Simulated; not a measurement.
# Mn7Pt3: the cost of one run

Program: an electronic-structure code. Level of theory: DFT PBE, scalar-relativistic, plane waves, PAW. These are calculated values, not measurements.

### Step 1. The system as given

It takes space group P4/mmm (No. 123, tetragonal). Conventional cell: a = 3.833 Å, b = 3.833 Å, c = 24.666 Å, α = 90.00°, β = 90.00°, γ = 90.00°. Mn (site symmetry 4mm) has 4 Mn at 2.71 Å and 4 Pt at 2.71 Å as nearest neighbours. Around Pt (site symmetry 4mm) lie 8 Mn at 2.71 Å. Mn (site symmetry 2mm) is surrounded by 8 Mn at 2.71 Å and 4 Pt at 2.71 Å. Around Mn (site symmetry 4/mmm) lie 8 Mn at 2.71 Å and 4 Pt at 2.71 Å. Around Pt (site symmetry 4/mmm) lie 12 Mn at 2.71 Å.

Coordinates:

```
Mn Pt
1.0
     3.83300    0.00000    0.00000
     0.00000    3.83300    0.00000
     0.00000    0.00000   24.66600
Mn Pt
7 3
Direct
  0.50000 0.50000 0.34460
  0.00000 0.50000 0.42230
  0.50000 0.00000 0.42230
  0.50000 0.50000 0.50000
  0.00000 0.50000 0.57770
  0.50000 0.00000 0.57770
  0.50000 0.50000 0.65540
  0.00000 0.00000 0.34460
  0.00000 0.00000 0.50000
  0.00000 0.00000 0.65540
```

Slab cut from the bulk at the bulk's listed lattice constants, lower half held.

### Step 2. Relaxing the atoms

Contents of input.yaml:

```yaml
crystal:
  lattice:
    - [3.833, 0.0, 0.0]
    - [0.0, 3.833, 0.0]
    - [0.0, 0.0, 24.6659999313]
  atoms:
    - { symbol: Mn, position: [0.5, 0.5, 0.3446039092], spin: 4.0 }
    - { symbol: Pt, position: [0.0, 0.0, 0.3446039092] }
    - { symbol: Mn, position: [0.0, 0.5, 0.4223019546], spin: 4.0 }
    - { symbol: Mn, position: [0.5, 0.0, 0.4223019546], spin: 4.0 }
    - { symbol: Mn, position: [0.5, 0.5, 0.5], spin: 4.0 }
    - { symbol: Pt, position: [0.0, 0.0, 0.5] }
    - { symbol: Mn, position: [0.0, 0.5, 0.5776980454], spin: 4.0 }
    - { symbol: Mn, position: [0.5, 0.0, 0.5776980454], spin: 4.0 }
    - { symbol: Mn, position: [0.5, 0.5, 0.6553960908], spin: 4.0 }
    - { symbol: Pt, position: [0.0, 0.0, 0.6553960908] }
basis:
  ecutwfc: 420.0
  fft_grid_basis: typed
kpoints:
  mp_grid: { grid: [7, 7, 1] }
hamiltonian:
  xc: pbe
  pseudopotentials: { kind: paw }
scf:
  occupations: { method: gaussian, width: 0.1 }
output:
  forces: true
  eigenvalues: true
  populations: true
efield:
  axis: 3
  dipole_correction: true
  ramp_width: 0.04
magnetization:
  spin_polarized: true
relax:
  adjacent_minimum: "off"
  f_tol: 0.04
  max_steps: 40
  constraints: [{ sites: [0, 1, 2, 3] }]
```

On the command line:

```console
> dft run input.yaml --threads 2 --pin off --max-ram 4423MiB --backend cpu --events-out ev --progress --plain --runs-dir out
```

What time and memory should one allow on 2 threads of Arm Neoverse N1, shared host?

About 7.9 min, with a peak of 1.2 GiB.
